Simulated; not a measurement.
# Zr2Si: a trial structure relaxed, part 2 of 2

Aim: relax Zr2Si from this start, cadmium chloride type (R-3m, No. 166), and see where it ends.

DFT PBE, scalar-relativistic, plane waves, PAW. Earlier steps stand in the parts before.

## 4. Full relaxation

input.yaml

```yaml
crystal:
  lattice:
    - [1.8810481772, 1.0860236715, 5.3075092207]
    - [-1.8810481772, 1.0860236715, 5.3075092207]
    - [0.0, -2.172047343, 5.3075092207]
  atoms:
    - { symbol: Zr, position: [0.7594789887, 0.7594789887, 0.7594789887] }
    - { symbol: Zr, position: [0.2405210113, 0.2405210113, 0.2405210113] }
    - { symbol: Si, position: [0.0, 0.0, 0.0] }
basis:
  ecutwfc: 420
kpoints:
  mp_grid: { grid: [12, 12, 12] }
hamiltonian:
  xc: pbe
scf:
  occupations: { method: gaussian, width: 0.1 }
output:
  forces: true
  stress: true
  eigenvalues: true
relax:
  adjacent_minimum: "off"
  f_tol: 0.01
  max_steps: 80
  cell: { stress_tol: 0.05 }
```

The run is started by

```sh
> dft run input.yaml --threads 1 --pin off --max-ram 2560MiB --backend cpu --events-out ev --progress --plain --runs-dir out
```

The log of the run:

```text
Warning: RAYON_NUM_THREADS=1 ignored (pool sized by the plan → 1); use --threads N
basis.fft_grid_basis auto: the FFT boxes are laid along the combinations [[1, 0, -1], [0, 1, -1], [0, 0, 1]] of the cell's own vectors, 3.762, 3.762 and 5.735 Å long. The dense box has 27×27×40 points. Along the cell's own vectors, as sized, it would have 40×40×40, 2.19 times as many. Of the 12 symmetry operations that the crystal satisfies within crystal.symmetry.tolerance (time reversal apart; of a slab, those that keep its plane) the dense box along the cell's own vectors carries 12, and the one as laid loses 8 of those. basis.fft_grid_basis: typed keeps the cell's own vectors: state it where this run's energies or levels are differenced outside the engine with another run's, or held beside a run that keeps those vectors.
Engine: dft, x86_64-unknown-linux-gnu
Pseudopotentials: kind: paw
Pseudopotential: Zr, paw, valence charge 12, recommended cutoff 420 eV (normal), Zr.paw
Pseudopotential: Si, paw, valence charge 4, recommended cutoff 420 eV (normal), Si.paw
Functional definition: PBE
  parameter kappa = 0.804
  parameter beta = 0.06672455060314922
  exchange = pbe_x(kappa = kappa, mu = beta*pi^2/3)
  correlation = pbe_c(beta = beta)
Crystal: 3 atoms, lattice volume = 65.055 Å³
Basis set: ecut = 420 eV, 1259 PW (Γ), FFT grids on a1−a3, a2−a3, a3, exchange–correlation on 54×54×80 points (8 copies of the dense FFT grid, shifted against one another)
Bands: 18, of which v1, the nominal top of the filled ones, is band 14 counted from 1 (13 counted from 0)
Symmetry: 12 space group operations
Space group: R-3m (ITA 166), of the structure as read, at distance tolerance 4.0e-5 Å
k-points: 189 of 1728
Non-local potential: Zr, projectors of the file, l = 0: 3, l = 1: 2, l = 2: 2, l = 3: 2
Non-local potential: Si, projectors of the file, l = 0: 2, l = 1: 2, l = 2: 2
PAW form: soft (Blöchl's): semilocal exchange-correlation on the pseudo side does not see the compensation charge
PAW one-centre angular grid: Zr, 590 points (default); XC on 64 Gauss nodes
PAW one-centre angular grid: Si, 110 points (default); XC on 64 Gauss nodes
Initial density: superposition of atomic densities (neutral atoms: chi_scale 0, normalization atom), corrected by the library's trained network
Initial wavefunctions: pseudopotential atomic-orbital guess
Functional: x = pbe(κ = 0.804, μ = 0.2195149727645171), c = pbe(β = 0.06672455060314922)
SCF iter   1: F=—  HF=-9004.558543 eV  |F-HF|=—  |Δ(HF+E_count)|=         —  Δρ=4.29e-3  dr2=9.03e-3  ethr=1.77e-3  ⟨swp⟩=5.0  Hψ=16326  notcnv=0
preconditioner: auto → Kerker (q_TF=auto, 2.371 Å⁻¹)  [metal: Δε(μ)=0.009 eV  Ē_g=4.395 eV  σ=0.100 eV  W_gap=0.05  n_scr=16 (ndim 8)  ℏωp=15.9 eV  f_vac=0.000  D(μ)=1.15/eV (n_scr^D=2)]
SCF iter   2: F=—  HF=-9004.557665 eV  |F-HF|=—  |Δ(HF+E_count)|=   8.78e-4  Δρ=2.52e-3  dr2=3.32e-3  ethr=3.22e-5  ⟨swp⟩=1.0  Hψ=4915  notcnv=0
SCF iter   3: F=—  HF=-9004.557528 eV  |F-HF|=—  |Δ(HF+E_count)|=   1.37e-4  Δρ=3.55e-4  dr2=7.84e-5  ethr=1.19e-5  ⟨swp⟩=2.8  Hψ=6015  notcnv=0
SCF iter   4: F=—  HF=-9004.557528 eV  |F-HF|=—  |Δ(HF+E_count)|=   4.69e-7  Δρ=6.57e-5  dr2=2.54e-6  ethr=2.80e-7  ⟨swp⟩=2.0  Hψ=4892  notcnv=0
SCF iter   5: F=—  HF=-9004.557528 eV  |F-HF|=—  |Δ(HF+E_count)|=   1.61e-7  Δρ=1.33e-5  dr2=1.36e-7  ethr=9.08e-9  ⟨swp⟩=2.1  Hψ=4595  notcnv=0
SCF iter   6: F=-9004.557528 eV  HF=-9004.557528 eV  |F-HF|=8.28e-10  |Δ(HF+E_count)|=   8.04e-9  Δρ=3.20e-6  dr2=8.02e-9  ethr=3.57e-10  ⟨swp⟩=4.2  Hψ=11967  notcnv=0
SCF 1 converged in 6 iterations: F = -9004.557528 eV  dr2 = 8.02e-9
relax step   1: F+E_penalty+E_count = -9004.55752816 eV  Δ(F+E_penalty+E_count) = +0.000e0 eV  max|allowed force component| = 2.382e-3 eV/Å  Δτ_max = 0.0000 Å  P = +0.138 GPa  Ω = 65.055 Å³  (6 SCF iters, dr2 threshold 1.00e-7 eV, accepted)
Crystal: 3 atoms, lattice volume = 65.298 Å³
Basis set: ecut = 420 eV, 1253 PW (Γ), FFT grids on a1−a3, a2−a3, a3, exchange–correlation on 54×54×80 points (8 copies of the dense FFT grid, shifted against one another)
Initial density: handed on by an earlier stage of this run
Initial wavefunctions: those handed on with the density
iter 1 solved again at ethr=2.44e-6 eV; its pass at ethr=3.10e-3 eV (dr2=6.83e-4 eV) is discarded
SCF iter   1: F=—  HF=-9004.558609 eV  |F-HF|=—  |Δ(HF+E_count)|=         —  Δρ=7.41e-4  dr2=7.35e-4  ethr=2.44e-6  ⟨swp⟩=2.2  Hψ=21442  notcnv=0
preconditioner: auto → Kerker (q_TF=auto, 2.369 Å⁻¹)  [metal: Δε(μ)=0.014 eV  Ē_g=4.380 eV  σ=0.100 eV  W_gap=0.08  n_scr=14 (ndim 8)  ℏωp=15.9 eV  f_vac=0.000  D(μ)=1.17/eV (n_scr^D=2)]
SCF iter   2: F=—  HF=-9004.558501 eV  |F-HF|=—  |Δ(HF+E_count)|=   1.08e-4  Δρ=4.50e-4  dr2=2.86e-4  ethr=2.44e-6  ⟨swp⟩=1.0  Hψ=3407  notcnv=0
SCF iter   3: F=—  HF=-9004.558422 eV  |F-HF|=—  |Δ(HF+E_count)|=   7.84e-5  Δρ=5.79e-5  dr2=5.62e-6  ethr=1.02e-6  ⟨swp⟩=2.0  Hψ=4524  notcnv=0
SCF iter   4: F=—  HF=-9004.558421 eV  |F-HF|=—  |Δ(HF+E_count)|=   1.59e-6  Δρ=2.07e-5  dr2=3.13e-7  ethr=2.01e-8  ⟨swp⟩=2.0  Hψ=4553  notcnv=0
SCF iter   5: F=-9004.558421 eV  HF=-9004.558421 eV  |F-HF|=2.14e-9  |Δ(HF+E_count)|=   3.73e-8  Δρ=3.86e-6  dr2=1.17e-8  ethr=1.07e-9  ⟨swp⟩=4.5  Hψ=12008  notcnv=0
SCF 2 converged in 5 iterations: F = -9004.558421 eV  dr2 = 1.17e-8
relax step   2: F+E_penalty+E_count = -9004.55842064 eV  Δ(F+E_penalty+E_count) = -8.925e-4 eV  max|allowed force component| = 2.261e-2 eV/Å  Δτ_max = 0.0031 Å  P = -0.133 GPa  Ω = 65.298 Å³  energy of the carried Pulay correction = -3.021e-5 eV  (5 SCF iters, dr2 threshold 3.00e-7 eV, accepted)
Crystal: 3 atoms, lattice volume = 64.873 Å³
iter 1 solved again at ethr=7.82e-6 eV; its pass at ethr=3.10e-3 eV (dr2=2.19e-3 eV) is discarded
SCF iter   1: F=—  HF=-9004.557660 eV  |F-HF|=—  |Δ(HF+E_count)|=         —  Δρ=1.09e-3  dr2=2.24e-3  ethr=7.82e-6  ⟨swp⟩=2.3  Hψ=19020  notcnv=0
preconditioner: auto → Kerker (q_TF=auto, 2.372 Å⁻¹)  [metal: Δε(μ)=0.015 eV  Ē_g=4.380 eV  σ=0.100 eV  W_gap=0.08  n_scr=14 (ndim 8)  ℏωp=16.0 eV  f_vac=0.000  D(μ)=1.16/eV (n_scr^D=2)]
SCF iter   2: F=—  HF=-9004.557320 eV  |F-HF|=—  |Δ(HF+E_count)|=   3.40e-4  Δρ=5.82e-4  dr2=7.08e-4  ethr=7.82e-6  ⟨swp⟩=1.1  Hψ=3429  notcnv=0
SCF iter   3: F=—  HF=-9004.557156 eV  |F-HF|=—  |Δ(HF+E_count)|=   1.64e-4  Δρ=8.70e-5  dr2=1.69e-5  ethr=2.53e-6  ⟨swp⟩=2.0  Hψ=4317  notcnv=0
SCF iter   4: F=—  HF=-9004.557150 eV  |F-HF|=—  |Δ(HF+E_count)|=   6.10e-6  Δρ=2.27e-5  dr2=5.34e-7  ethr=6.03e-8  ⟨swp⟩=2.0  Hψ=4551  notcnv=0
SCF iter   5: F=-9004.557150 eV  HF=-9004.557150 eV  |F-HF|=1.22e-9  |Δ(HF+E_count)|=   1.16e-7  Δρ=4.45e-6  dr2=1.50e-8  ethr=2.19e-10  ⟨swp⟩=5.0  Hψ=15375  notcnv=0
SCF 3 converged in 5 iterations: F = -9004.557150 eV  dr2 = 1.50e-8
relax step   3: F+E_penalty+E_count = -9004.55714951 eV  Δ(F+E_penalty+E_count) = +1.271e-3 eV  max|allowed force component| = 1.105e-1 eV/Å  Δτ_max = 0.0109 Å  P = +0.288 GPa  Ω = 64.873 Å³  energy of the carried Pulay correction = +2.182e-5 eV  (5 SCF iters, dr2 threshold 6.13e-8 eV, rejected (line search))
Crystal: 3 atoms, lattice volume = 65.178 Å³
iter 1 solved again at ethr=5.12e-6 eV; its pass at ethr=3.10e-3 eV (dr2=1.43e-3 eV) is discarded
SCF iter   1: F=—  HF=-9004.558878 eV  |F-HF|=—  |Δ(HF+E_count)|=         —  Δρ=9.10e-4  dr2=1.44e-3  ethr=5.12e-6  ⟨swp⟩=2.6  Hψ=20291  notcnv=0
preconditioner: auto → Kerker (q_TF=auto, 2.370 Å⁻¹)  [metal: Δε(μ)=0.013 eV  Ē_g=4.388 eV  σ=0.100 eV  W_gap=0.07  n_scr=14 (ndim 8)  ℏωp=15.9 eV  f_vac=0.000  D(μ)=1.16/eV (n_scr^D=2)]
SCF iter   2: F=—  HF=-9004.558656 eV  |F-HF|=—  |Δ(HF+E_count)|=   2.22e-4  Δρ=4.69e-4  dr2=4.11e-4  ethr=5.12e-6  ⟨swp⟩=1.3  Hψ=3475  notcnv=0
SCF iter   3: F=—  HF=-9004.558554 eV  |F-HF|=—  |Δ(HF+E_count)|=   1.02e-4  Δρ=8.02e-5  dr2=2.01e-5  ethr=1.47e-6  ⟨swp⟩=2.0  Hψ=4244  notcnv=0
SCF iter   4: F=—  HF=-9004.558549 eV  |F-HF|=—  |Δ(HF+E_count)|=   4.94e-6  Δρ=2.54e-5  dr2=5.66e-7  ethr=7.16e-8  ⟨swp⟩=2.0  Hψ=4297  notcnv=0
SCF iter   5: F=—  HF=-9004.558548 eV  |F-HF|=—  |Δ(HF+E_count)|=   3.84e-7  Δρ=5.97e-6  dr2=3.34e-8  ethr=2.02e-9  ⟨swp⟩=2.0  Hψ=4521  notcnv=0
SCF iter   6: F=—  HF=-9004.558548 eV  |F-HF|=—  |Δ(HF+E_count)|=   6.50e-9  Δρ=1.27e-6  dr2=9.00e-10  ethr=1.19e-10  ⟨swp⟩=2.1  Hψ=5077  notcnv=0
SCF iter   7: F=—  HF=-9004.558548 eV  |F-HF|=—  |Δ(HF+E_count)|=  5.46e-12  Δρ=3.16e-7  dr2=1.20e-10  ethr=3.21e-12  ⟨swp⟩=2.4  Hψ=5862  notcnv=0
SCF iter   8: F=-9004.558548 eV  HF=-9004.558548 eV  |F-HF|=0.00e0  |Δ(HF+E_count)|=  1.64e-11  Δρ=6.80e-8  dr2=4.92e-12  ethr=1.00e-12  ⟨swp⟩=5.0  Hψ=14021  notcnv=0
SCF 4 converged in 8 iterations: F = -9004.558548 eV  dr2 = 4.92e-12
relax step   4: F+E_penalty+E_count = -9004.55854846 eV  Δ(F+E_penalty+E_count) = -1.278e-4 eV  max|allowed force component| = 6.621e-4 eV/Å  Δτ_max = 0.0021 Å  P = -0.001 GPa  Ω = 65.178 Å³  energy of the carried Pulay correction = -1.547e-5 eV  (8 SCF iters, accepted)
Initial wavefunctions: pseudopotential atomic-orbital guess (no wavefunctions were taken with the density)
iter 1 solved again at ethr=1.35e-8 eV; its pass at ethr=3.10e-3 eV (dr2=3.77e-6 eV) is discarded
SCF iter   1: F=—  HF=-9004.558570 eV  |F-HF|=—  |Δ(HF+E_count)|=         —  Δρ=9.30e-6  dr2=4.79e-9  ethr=1.35e-8  ⟨swp⟩=3.0  Hψ=27254  notcnv=0
preconditioner: auto → Kerker (q_TF=auto, 2.370 Å⁻¹)  [metal: Δε(μ)=0.011 eV  Ē_g=4.380 eV  σ=0.100 eV  W_gap=0.06  n_scr=14 (ndim 8)  ℏωp=15.9 eV  f_vac=0.000  D(μ)=1.17/eV (n_scr^D=2)]
SCF iter   2: F=—  HF=-9004.558570 eV  |F-HF|=—  |Δ(HF+E_count)|=   4.80e-7  Δρ=4.84e-6  dr2=1.27e-9  ethr=1.71e-11  ⟨swp⟩=2.3  Hψ=5885  notcnv=0
SCF iter   3: F=-9004.558570 eV  HF=-9004.558570 eV  |F-HF|=1.09e-11  |Δ(HF+E_count)|=   1.97e-8  Δρ=2.23e-7  dr2=9.37e-12  ethr=1.00e-12  ⟨swp⟩=4.9  Hψ=18951  notcnv=0
SCF 5 converged in 3 iterations: F = -9004.558570 eV  dr2 = 9.37e-12
relax step   5: F+E_penalty+E_count = -9004.55856958 eV  Δ(F+E_penalty+E_count) = -2.113e-5 eV  max|allowed force component| = 6.650e-4 eV/Å  Δτ_max = 0.0000 Å  P = -0.001 GPa  Ω = 65.178 Å³  stress off target by 4.01e-3 GPa  SCF on the basis re-selected at this cell (its energy is not comparable with the rows above)  (3 SCF iters)
basis re-selected at this cell: Δ(F+E_penalty+E_count) = -2.113e-5 eV, ΔP = +0.000 GPa vs the last step (what re-selecting the basis moved, of the pressure what is left beyond the Pulay correction that the steps carried, after the strain that the cell walked since its last selection, with what the two solves' SCF thresholds leave and, on support functions, any second-order correction that the steps lacked; it is no measure of the basis error at this ecutwfc). This SCF's stress stands 4.01e-3 GPa from its target on what of the cell is left free (relax.cell.stress_tol is 5.00e-2 GPa) and its largest allowed force component is 6.65e-4 eV/Å (relax.f_tol is 1.00e-2 eV/Å): within both
SCF converged after 3 iterations
Free energy (F): -9004.558570 eV
Harris-Foulkes:  -9004.558570 eV  (|F-HF|=1.09e-11)
Internal energy: -9004.552731 eV  (E = F + TS)
E sigma→0 (E₀):  -9004.555650 eV
Entropy (-TS):   -0.005838 eV (-1.946 meV/atom)
Fermi energy:    11.643111 eV
--- Per-component energies (eV) ---
  E_band       = -222.704464
  E_kinetic    = 705.504110
  E_local      = -1440.028017  (includes V_loc(G=0)·N_el)
  E_nonlocal   = 186.618939
  E_hartree    = 458.615082
  E_xc         = -378.843302
  E_vxc        = -428.985922  (∫ρ·V_xc dr)
  E_paw        = -6420.741389  (= ΣΔE_a)
  E_vpaw       = -163.043813  (= ΣTr[D̂ρ^β])
  E_aug_tail   = 0.000054  (compensation charges beyond the density's cutoff)
  E_ewald      = -2115.678210
  E_smearing   = -0.005838  (= −TS)
  E_closure    = -0.000000  (closes the sum)
  Σ components = -9004.558570   (vs F -9004.558570, Δ=0.00e0)
--- Forces (eV/Å), atoms counted from 1 ---
  atom   1  Zr    -0.00000000    -0.00000000     0.00066496
  atom   2  Zr     0.00000000     0.00000000    -0.00066496
  atom   3  Si    -0.00000000     0.00000000     0.00000000
  max |Σ_I F_I| component: 9.25e-18 eV/Å
--- Stress (GPa, compression-positive) ---
        0.001090       0.000000       0.000000
        0.000000       0.001090       0.000000
        0.000000       0.000000      -0.004008
  P = ⅓ Tr σ = -0.0006 GPa (-0.006 kbar)
--- Band table (eV; the first three rows and the last of 189) ---
  k-point 0: bands = ["-37.0995", "-37.0143", "-15.3913", "-15.1004", "-15.1004", "-14.9649", "-14.9649", "-14.8700", "3.0049", "7.9412", "10.1352", "10.1352", "10.7528", "11.4972", "11.4972", "13.5102", "13.5592", "13.5592"]
  k-point 1: bands = ["-37.0973", "-37.0149", "-15.3822", "-15.1126", "-15.1027", "-14.9777", "-14.9680", "-14.8742", "3.0955", "8.0331", "9.8095", "10.1668", "10.9384", "11.4441", "11.5714", "13.3383", "13.5609", "13.5906"]
  k-point 2: bands = ["-37.0911", "-37.0168", "-15.3565", "-15.1446", "-15.1089", "-15.0119", "-14.9766", "-14.8880", "3.3501", "8.2900", "9.3115", "10.2457", "11.0243", "11.2987", "11.7836", "12.8739", "13.6434", "13.7038"]
  k-point 188: bands = ["-37.0847", "-37.0292", "-15.2351", "-15.0783", "-15.0783", "-15.0387", "-14.9879", "-14.9879", "3.5038", "7.0581", "10.7352", "10.7352", "10.8723", "11.9821", "11.9821", "12.8180", "12.8180", "12.8938"]
--- Relaxed structure (4 steps of the walk, 3 accepted, 1 SCFs on fresh bases) ---
  F+E_penalty+E_count = -9004.55856958 eV   max|allowed force component| = 6.650e-4 eV/Å   (the final SCF, on the basis selected at the relaxed cell)
  cell:  # Å, volume = 65.1782 Å³
    - [1.8891800205149851, 1.0907185933919894, 5.271871459226083]
    - [-1.8891800205149851, 1.0907185933919894, 5.271871459226083]
    - [5.396301942557202e-34, -2.1814371867839784, 5.271871459226083]
  atoms:
    - { symbol: Zr, position: [0.7594193498307483, 0.7594193498307483, 0.7594193498307482] }
    - { symbol: Zr, position: [0.2405806501692518, 0.2405806501692518, 0.2405806501692518] }
    - { symbol: Si, position: [3.609956267764025e-35, -2.6469658168667756e-35, -2.5741206656821533e-36] }
```

Run time: 68 s. Hardware: 1 thread of Intel Xeon Platinum 8488C (Sapphire Rapids), shared host; peak memory 0.54 GiB.

Step by step:

| step | E - E(step 1) (eV/cell) | largest force component (eV/Å) | pressure (GPa) | volume (Å³) |
| --- | --- | --- | --- | --- |
| 1 | 0.0000 | 0.0024 | 0.14 | 65.06 |
| 2 | -0.0009 | 0.0226 | -0.13 | 65.30 |
| 3 | 0.0004 | 0.1105 | 0.29 | 64.87 |
| 4 | -0.0010 | 0.0007 | 0.00 | 65.18 |
| 5 | -0.0010 | 0.0007 | 0.00 | 65.18 |

Step 1 is the start. Step 5 repeats the geometry before it on a plane-wave basis chosen anew for that cell, so its energy need not be comparable with the rows above. Step 3 was tried and not accepted.

Lengths and angles in the start's conventional setting:

|  | before | after | change |
| --- | --- | --- | --- |
| a (Å) | 3.762 | 3.778 | +0.4 % |
| b (Å) | 3.762 | 3.778 | +0.4 % |
| c (Å) | 15.923 | 15.816 | -0.7 % |
| volume (Å³/atom) | 21.69 | 21.73 | +0.2 % |
| shortest distance (Å) | 2.627 | 2.629 | +0.1 % |
| space group (0.01 Å) | R-3m | R-3m | same |

The run keeps the 12 symmetry operations of the start, so it could not have lowered the symmetry.

## 5. Changed: mp_grid.grid [6, 6, 6], occupations.width 0.3, dr2_threshold 1.0e-05

input.yaml

```yaml
crystal:
  lattice:
    - [1.8891800205, 1.0907185934, 5.2718714592]
    - [-1.8891800205, 1.0907185934, 5.2718714592]
    - [0.0, -2.1814371868, 5.2718714592]
  atoms:
    - { symbol: Zr, position: [0.7594193498, 0.7594193498, 0.7594193498] }
    - { symbol: Zr, position: [0.2405806502, 0.2405806502, 0.2405806502] }
    - { symbol: Si, position: [0.0, 0.0, 0.0] }
basis:
  ecutwfc: 420
kpoints:
  mp_grid: { grid: [6, 6, 6] }
hamiltonian:
  xc: pbe
scf:
  occupations: { method: gaussian, width: 0.3 }
  convergence: { dr2_threshold: 1.0e-05 }
output:
  forces: true
  eigenvalues: true
  stress: true
```

The run is started by

```sh
> dft run input.yaml --threads 1 --pin off --max-ram 2560MiB --backend cpu --events-out ev --progress --plain --runs-dir out
```

The log of the run, cut to the lines that bear on the results:

```text
Warning: scf.convergence.dr2_threshold = 1e-5 eV is looser than this run's default, which is 1e-7 eV or tighter. The error in the forces grows as the threshold's square root, so leave the key out unless less accurate forces are enough
Warning: output.stress: scf.convergence.dr2_threshold = 1e-5 eV is looser than the 3e-10 eV advised for a printed stress (1e-10 eV for each atom of the cell: 3). What an SCF threshold leaves in a stress goes as its square root, and in the free energy as the threshold itself, and one [...]
Warning: RAYON_NUM_THREADS=1 ignored (pool sized by the plan → 1); use --threads N
[...]
[... 4 set-up lines as earlier in the session ...]
[...]
Crystal: 3 atoms, lattice volume = 65.178 Å³
Basis set: ecut = 420 eV, 1253 PW (Γ), FFT grids on a1−a3, a2−a3, a3, exchange–correlation on 54×54×80 points (8 copies of the dense FFT grid, shifted against one another)
Bands: 18, of which v1, the nominal top of the filled ones, is band 14 counted from 1 (13 counted from 0)
[... 2 set-up lines as earlier in the session ...]
k-points: 32 of 216
[...]
SCF iter   1: F=—  HF=-9004.585250 eV  |F-HF|=—  |Δ(HF+E_count)|=         —  Δρ=4.09e-3  dr2=8.44e-3  ethr=1.77e-3  ⟨swp⟩=5.0  Hψ=2720  notcnv=0
[...]
SCF iter   6: F=-9004.584289 eV  HF=-9004.584289 eV  |F-HF|=2.91e-10  |Δ(HF+E_count)|=   1.10e-8  Δρ=3.13e-6  dr2=7.20e-9  ethr=4.44e-10  ⟨swp⟩=1.2  Hψ=1593  notcnv=0
[...]
SCF converged after 6 iterations
Free energy (F): -9004.584289 eV
[...]
E sigma→0 (E₀):  -9004.551184 eV
Entropy (-TS):   -0.066209 eV (-22.070 meV/atom)
Fermi energy:    11.610878 eV
[...]
--- Forces (eV/Å), atoms counted from 1 ---
  atom   1  Zr     0.00000000    -0.00000000    -0.01240119
  atom   2  Zr     0.00000000     0.00000000     0.01240119
  atom   3  Si     0.00000000     0.00000000    -0.00000000
[...]
--- Stress (GPa, compression-positive) ---
        0.051170       0.000000       0.000000
        0.000000       0.051170      -0.000000
        0.000000      -0.000000       0.160582
  P = ⅓ Tr σ = 0.0876 GPa (0.876 kbar)
--- Band table (eV; the first three rows and the last of 32) ---
  k-point 0: bands = ["-37.0966", "-37.0113", "-15.3876", "-15.0984", "-15.0984", "-14.9629", "-14.9629", "-14.8662", "3.0048", "7.9412", "10.1355", "10.1355", "10.7535", "11.4986", "11.4986", "13.5116", "13.5601", "13.5601"]
[...]
```

It took 2.8 s on 1 thread of Intel Xeon Platinum 8488C (Sapphire Rapids), shared host; peak memory 0.37 GiB.

| run | ending | energy change | pressure (GPa) | gap (eV) | force (eV/Å) | cycles | time |
| --- | --- | --- | --- | --- | --- | --- | --- |
| step 4 | converged | 0 | 0.0 | 0.00 | 0.00 | - | 68 s |
| variant | converged | +1.5 meV/atom (σ→0) | 0.1 | 0.00 | 0.01 | 6 | 2.8 s |

Changing the k-point mesh, smearing and convergence setting moves the energy by +1.5 meV/atom (σ→0 values). More than one kind of setting changed, and this run alone doesn't tell their shares apart.

## 6. Results

The summary covers parts 1 to 2. Changes of volume or cell count from the first structure of part 1.

Formation energies count from the elements, computed with the same settings in runs not shown here.

| quantity | value |
| --- | --- |
| cell (conventional) | a = 3.778 Å, b = 3.778 Å, c = 15.816 Å, α = 90.00°, β = 90.00°, γ = 120.00° |
| space group | R-3m (No. 166) |
| volume | 21.73 Å³/atom |
| gap on the mesh | none (metal) |
| formation energy from the elements | -0.359 eV/atom |

The space group stayed R-3m, and from the first guess the volume went from 19.74 to 21.73 Å³/atom. With -0.36 eV/atom it lies under the elements, which doesn't yet make it stable against other compounds of them.
